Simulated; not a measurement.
# CdSnO2: a closer look at a trial structure, part 3 of 3

The task, for CdSnO2: compute bands, density of states and charges, tighten the relaxation and test it by its phonons.

DFT PBE, scalar-relativistic, plane waves, PAW. The steps go on from the part before.

## (4) Force constants and dispersion

The input, input.yaml:

```yaml
crystal:
  lattice:
    - [5.6969632973, 0.0, -0.0167539577]
    - [0.0, 3.5107861186, 0.0]
    - [-1.2543457487, 0.0, 7.7922014714]
  atoms:
    - { symbol: Cd, position: [0.2813352997, 0.25, 0.3872010932] }
    - { symbol: Cd, position: [0.7186647003, 0.75, 0.6127989068] }
    - { symbol: Sn, position: [0.2664559656, 0.25, 0.8389402529] }
    - { symbol: Sn, position: [0.7335440344, 0.75, 0.1610597471] }
    - { symbol: O, position: [0.0909510259, 0.75, 0.7145557427] }
    - { symbol: O, position: [0.4960526937, 0.25, 0.6587789002] }
    - { symbol: O, position: [0.9090489741, 0.25, 0.2854442573] }
    - { symbol: O, position: [0.5039473063, 0.75, 0.3412210998] }
basis:
  ecutwfc: 420
kpoints:
  mp_grid: { grid: [6, 8, 4] }
hamiltonian:
  xc: pbe
scf:
  occupations: { method: fixed }
output:
  eigenvalues: true
phonons:
  method: dfpt
  dielectric: true
  rigid_motions: translations
  eigenvectors: true
  qmesh: [1, 2, 1]
  temperatures: { t_max: 1000, t_step: 100 }
  qpath:
    path:
      - [0.0, 0.0, 0.0]
      - [0.0, 0.5, 0.0]
      - [0.0, 0.5, 0.5]
      - [0.0, 0.0, 0.5]
      - [0.0, 0.0, 0.0]
      - [-0.5, 0.0, 0.5]
      - [-0.5, 0.5, 0.5]
      - [0.0, 0.5, 0.0]
      - [-0.5, 0.5, 0.0]
      - [-0.5, 0.0, 0.0]
      - [0.0, 0.0, 0.0]
    npoints: 8
```

Launch:

```
$ dft run input.yaml --threads 1 --pin off --max-ram 2048MiB --backend cpu --events-out ev --progress --plain --runs-dir out
```

Log:

```text
Warning: phonons: the dynamical matrix that this run interpolates holds no multipole term above the dipole-dipole one, and a site of this crystal is no centre of inversion, so its interpolated transverse optical and acoustic branches and sound speeds can stay off near Gamma, and the density of states and the thermodynamics with them. What a run solves at a wave vector of phonons.qpoints, Gamma apart, where the deck admits one, is free of this, and under fd what a larger phonons.supercell samples
Warning: RAYON_NUM_THREADS=1 ignored (pool sized by the plan → 1); use --threads N
Engine: dft, x86_64-unknown-linux-gnu
Pseudopotentials: kind: paw
Pseudopotential: Cd, paw, valence charge 20, recommended cutoff 420 eV (normal), Cd.paw
Pseudopotential: Sn, paw, valence charge 14, recommended cutoff 420 eV (normal), Sn.paw
Pseudopotential: O, paw, valence charge 6, recommended cutoff 420 eV (normal), O.paw
Functional definition: PBE
  parameter kappa = 0.804
  parameter beta = 0.06672455060314922
  exchange = pbe_x(kappa = kappa, mu = beta*pi^2/3)
  correlation = pbe_c(beta = beta)
Crystal: 8 atoms, lattice volume = 155.777 Å³
Basis set: ecut = 420 eV, 3015 PW (Γ), exchange–correlation on 80×48×108 points (8 copies of the dense FFT grid, shifted against one another)
Bands: 56, of which v1, the nominal top of the filled ones, is band 46 counted from 1 (45 counted from 0)
Symmetry: 4 space group operations
k-points: 100 of 192 (irreducible under 1 space group operation, time reversal used)
Non-local potential: Cd, projectors of the file, l = 0: 3, l = 1: 2, l = 2: 2, l = 3: 1
Non-local potential: Sn, projectors of the file, l = 0: 2, l = 1: 2, l = 2: 2, l = 3: 2
Non-local potential: O, projectors of the file, l = 0: 2, l = 1: 2, l = 2: 1
PAW form: soft (Blöchl's): semilocal exchange-correlation on the pseudo side does not see the compensation charge
PAW one-centre angular grid: Cd, 590 points (default); XC on 64 Gauss nodes
PAW one-centre angular grid: Sn, 590 points (default); XC on 64 Gauss nodes
PAW one-centre angular grid: O, 110 points (default); XC on 64 Gauss nodes
Initial density: superposition of atomic densities (neutral atoms: chi_scale 0, normalization atom), corrected by the library's trained network
Initial wavefunctions: pseudopotential atomic-orbital guess
Functional: x = pbe(κ = 0.804, μ = 0.2195149727645171), c = pbe(β = 0.06672455060314922)
SCF iter   1: F=—  HF=-30826.011175 eV  |F-HF|=—  |Δ(HF+E_count)|=         —  Δρ=2.71e-3  dr2=1.46e-2  ethr=1.77e-3  ⟨swp⟩=4.9  Hψ=17532  notcnv=0  defer=780
preconditioner: auto → Resta (q_TF=auto, 2.499 Å⁻¹)  ε∞=3.8  [insulator: Δε(μ)=1.135 eV  Ē_g=15.370 eV  n_scr=46 (ndim 8)  ℏωp=25.9 eV  f_vac=0.127  ε∞_Penn≈3.8]
SCF iter   2: F=—  HF=-30826.010694 eV  |F-HF|=—  |Δ(HF+E_count)|=   4.81e-4  Δρ=1.68e-3  dr2=3.08e-3  ethr=1.58e-5  ⟨swp⟩=2.1  Hψ=9516  notcnv=0  defer=800
SCF iter   3: F=—  HF=-30826.010662 eV  |F-HF|=—  |Δ(HF+E_count)|=   3.20e-5  Δρ=7.24e-4  dr2=8.56e-4  ethr=3.35e-6  ⟨swp⟩=2.0  Hψ=7411  notcnv=0  defer=800
SCF iter   4: F=—  HF=-30826.010849 eV  |F-HF|=—  |Δ(HF+E_count)|=   1.87e-4  Δρ=2.43e-4  dr2=1.35e-4  ethr=9.30e-7  ⟨swp⟩=2.0  Hψ=6532  notcnv=0  defer=800
SCF iter   5: F=—  HF=-30826.010928 eV  |F-HF|=—  |Δ(HF+E_count)|=   7.88e-5  Δρ=1.17e-4  dr2=2.49e-5  ethr=1.46e-7  ⟨swp⟩=2.1  Hψ=7168  notcnv=0  defer=527
SCF iter   6: F=—  HF=-30826.010946 eV  |F-HF|=—  |Δ(HF+E_count)|=   1.84e-5  Δρ=4.81e-5  dr2=3.69e-6  ethr=2.71e-8  ⟨swp⟩=2.0  Hψ=7783  notcnv=0  defer=375
SCF iter   7: F=—  HF=-30826.010952 eV  |F-HF|=—  |Δ(HF+E_count)|=   6.02e-6  Δρ=1.14e-5  dr2=2.41e-7  ethr=4.01e-9  ⟨swp⟩=2.0  Hψ=7176  notcnv=0  defer=372
SCF iter   8: F=—  HF=-30826.010953 eV  |F-HF|=—  |Δ(HF+E_count)|=   4.64e-7  Δρ=3.02e-6  dr2=1.54e-8  ethr=2.62e-10  ⟨swp⟩=2.0  Hψ=7626  notcnv=0  defer=372
SCF iter   9: F=—  HF=-30826.010953 eV  |F-HF|=—  |Δ(HF+E_count)|=   1.80e-8  Δρ=9.72e-7  dr2=1.82e-9  ethr=1.67e-11  ⟨swp⟩=2.2  Hψ=9565  notcnv=0  defer=372
SCF iter  10: F=—  HF=-30826.010953 eV  |F-HF|=—  |Δ(HF+E_count)|=   1.68e-9  Δρ=5.00e-7  dr2=2.79e-10  ethr=1.98e-12  ⟨swp⟩=2.0  Hψ=9628  notcnv=0  defer=372
SCF iter  11: F=-30826.010953 eV  HF=-30826.010953 eV  |F-HF|=7.28e-12  |Δ(HF+E_count)|=  5.82e-11  Δρ=1.45e-7  dr2=3.03e-11  ethr=1.00e-12  ⟨swp⟩=13.9  Hψ=34583  notcnv=0
SCF 1 converged in 11 iterations: F = -30826.010953 eV  dr2 = 3.03e-11
NSCF: frozen V_eff on 2 k-points
DFPT response loops at Γ: preconditioner auto → Resta (q_TF=auto, 2.499 Å⁻¹)  ε∞=7.3 (no band partly filled); β = 1.00, the filter's whole step (`scf.mixing.beta` (0.50) is not read by the response loops at its default; to damp them type it under 1.00, their step now; it binds the ground state too); Broyden in place of MSR1
the run's response loops start from zero, take more passes and end by a threshold: the memory limit or budget leaves too little room for the subspace of the ground state's own states beside the solves, or none could be made (phonons.method)
WARN: field response: the 6×8×4 k-mesh looks too coarse for the field response at k = (0.0000, 0.2500, -0.5000), direct gap 2.202 eV: take ε∞, Z* and everything formed from them as unconverged in the mesh. The response there varies over an interband length of 2.02 Å as this mesh's differences read it, which a coarse mesh reads short; the mesh's real-space period, 28.1 Å, is under 14 times that, 28.3 Å: for the points inside a basis there was no room: the run's memory limit does not hold the making of the basis; else type a denser kpoints.mp_grid, and compare
```

Run time: 5 min. Hardware: 1 thread of Intel Xeon 6975P-C (Granite Rapids), shared host.

The run hit its time limit, so its numbers aren't used.

## (5) Linear response at Γ

Edit input.yaml of step 4 so:

```diff
@@ -29,17 +29 @@
   eigenvectors: true
-  qmesh: [1, 2, 1]
-  temperatures: { t_max: 1000, t_step: 100 }
-  qpath:
-    path:
-      - [0.0, 0.0, 0.0]
-      - [0.0, 0.5, 0.0]
-      - [0.0, 0.5, 0.5]
-      - [0.0, 0.0, 0.5]
-      - [0.0, 0.0, 0.0]
-      - [-0.5, 0.0, 0.5]
-      - [-0.5, 0.5, 0.5]
-      - [0.0, 0.5, 0.0]
-      - [-0.5, 0.5, 0.0]
-      - [-0.5, 0.0, 0.0]
-      - [0.0, 0.0, 0.0]
-    npoints: 8
```

Launch:

```
$ dft run input.yaml --threads 1 --pin off --max-ram 2048MiB --backend cpu --events-out ev --progress --plain --runs-dir out
```

Log:

```text
Warning: RAYON_NUM_THREADS=1 ignored (pool sized by the plan → 1); use --threads N
[... 10 set-up lines as earlier in the session ...]
Crystal: 8 atoms, lattice volume = 155.777 Å³
Basis set: ecut = 420 eV, 3015 PW (Γ), exchange–correlation on 80×48×108 points (8 copies of the dense FFT grid, shifted against one another)
Bands: 56, of which v1, the nominal top of the filled ones, is band 46 counted from 1 (45 counted from 0)
[... 1 set-up line as earlier in the session ...]
k-points: 100 of 192 (irreducible under 1 space group operation, time reversal used)
[... 10 set-up lines as earlier in the session ...]
SCF iter   1: F=—  HF=-30826.011175 eV  |F-HF|=—  |Δ(HF+E_count)|=         —  Δρ=2.71e-3  dr2=1.46e-2  ethr=1.77e-3  ⟨swp⟩=4.9  Hψ=17532  notcnv=0  defer=780
preconditioner: auto → Resta (q_TF=auto, 2.499 Å⁻¹)  ε∞=3.8  [insulator: Δε(μ)=1.135 eV  Ē_g=15.370 eV  n_scr=46 (ndim 8)  ℏωp=25.9 eV  f_vac=0.127  ε∞_Penn≈3.8]
SCF iter   2: F=—  HF=-30826.010694 eV  |F-HF|=—  |Δ(HF+E_count)|=   4.81e-4  Δρ=1.68e-3  dr2=3.08e-3  ethr=1.58e-5  ⟨swp⟩=2.1  Hψ=9516  notcnv=0  defer=800
SCF iter   3: F=—  HF=-30826.010662 eV  |F-HF|=—  |Δ(HF+E_count)|=   3.20e-5  Δρ=7.24e-4  dr2=8.56e-4  ethr=3.35e-6  ⟨swp⟩=2.0  Hψ=7411  notcnv=0  defer=800
SCF iter   4: F=—  HF=-30826.010849 eV  |F-HF|=—  |Δ(HF+E_count)|=   1.87e-4  Δρ=2.43e-4  dr2=1.35e-4  ethr=9.30e-7  ⟨swp⟩=2.0  Hψ=6532  notcnv=0  defer=800
SCF iter   5: F=—  HF=-30826.010928 eV  |F-HF|=—  |Δ(HF+E_count)|=   7.88e-5  Δρ=1.17e-4  dr2=2.49e-5  ethr=1.46e-7  ⟨swp⟩=2.1  Hψ=7168  notcnv=0  defer=527
SCF iter   6: F=—  HF=-30826.010946 eV  |F-HF|=—  |Δ(HF+E_count)|=   1.84e-5  Δρ=4.81e-5  dr2=3.69e-6  ethr=2.71e-8  ⟨swp⟩=2.0  Hψ=7783  notcnv=0  defer=375
SCF iter   7: F=—  HF=-30826.010952 eV  |F-HF|=—  |Δ(HF+E_count)|=   6.02e-6  Δρ=1.14e-5  dr2=2.41e-7  ethr=4.01e-9  ⟨swp⟩=2.0  Hψ=7176  notcnv=0  defer=372
SCF iter   8: F=—  HF=-30826.010953 eV  |F-HF|=—  |Δ(HF+E_count)|=   4.64e-7  Δρ=3.02e-6  dr2=1.54e-8  ethr=2.62e-10  ⟨swp⟩=2.0  Hψ=7626  notcnv=0  defer=372
SCF iter   9: F=—  HF=-30826.010953 eV  |F-HF|=—  |Δ(HF+E_count)|=   1.80e-8  Δρ=9.72e-7  dr2=1.82e-9  ethr=1.67e-11  ⟨swp⟩=2.2  Hψ=9565  notcnv=0  defer=372
SCF iter  10: F=—  HF=-30826.010953 eV  |F-HF|=—  |Δ(HF+E_count)|=   1.68e-9  Δρ=5.00e-7  dr2=2.79e-10  ethr=1.98e-12  ⟨swp⟩=2.0  Hψ=9628  notcnv=0  defer=372
SCF iter  11: F=-30826.010953 eV  HF=-30826.010953 eV  |F-HF|=7.28e-12  |Δ(HF+E_count)|=  5.82e-11  Δρ=1.45e-7  dr2=3.03e-11  ethr=1.00e-12  ⟨swp⟩=13.9  Hψ=34583  notcnv=0
SCF 1 converged in 11 iterations: F = -30826.010953 eV  dr2 = 3.03e-11
NSCF: frozen V_eff on 2 k-points
DFPT response loops at Γ: preconditioner auto → Resta (q_TF=auto, 2.499 Å⁻¹)  ε∞=7.3 (no band partly filled); β = 1.00, the filter's whole step (`scf.mixing.beta` (0.50) is not read by the response loops at its default; to damp them type it under 1.00, their step now; it binds the ground state too); Broyden in place of MSR1
the run's response loops start from zero, take more passes and end by a threshold: the memory limit or budget leaves too little room for the subspace of the ground state's own states beside the solves, or none could be made (phonons.method)
WARN: field response: the 6×8×4 k-mesh looks too coarse for the field response at k = (0.0000, 0.2500, -0.5000), direct gap 2.202 eV: take ε∞, Z* and everything formed from them as unconverged in the mesh. The response there varies over an interband length of 2.02 Å as this mesh's differences read it, which a coarse mesh reads short; the mesh's real-space period, 28.1 Å, is under 14 times that, 28.3 Å: for the points inside a basis there was no room: the run's memory limit does not hold the making of the basis; else type a denser kpoints.mp_grid, and compare
```

It took 1.7 min on 1 thread of Intel Xeon 6975P-C (Granite Rapids), shared host.

The run hit its time limit, so its numbers aren't used.

## (6) Summary of results

This closing draws on all 3 parts.

| quantity | value |
| --- | --- |
| gap | 1.12 eV |
| Bader charges | Cd +1.16, Sn +1.24, O -1.21 to -1.19 e |

In words: The gap is 1.12 eV; the smallest value lies off the path, on the mesh. Of the projected weight, the top eV of the valence band is O 2p (48 %) and Sn 5s (29 %), and the lowest eV of the conduction band Sn 5p (45 %) and O 2p (21 %). By Bader's charges (1.2 e at most) the bonding is polar.
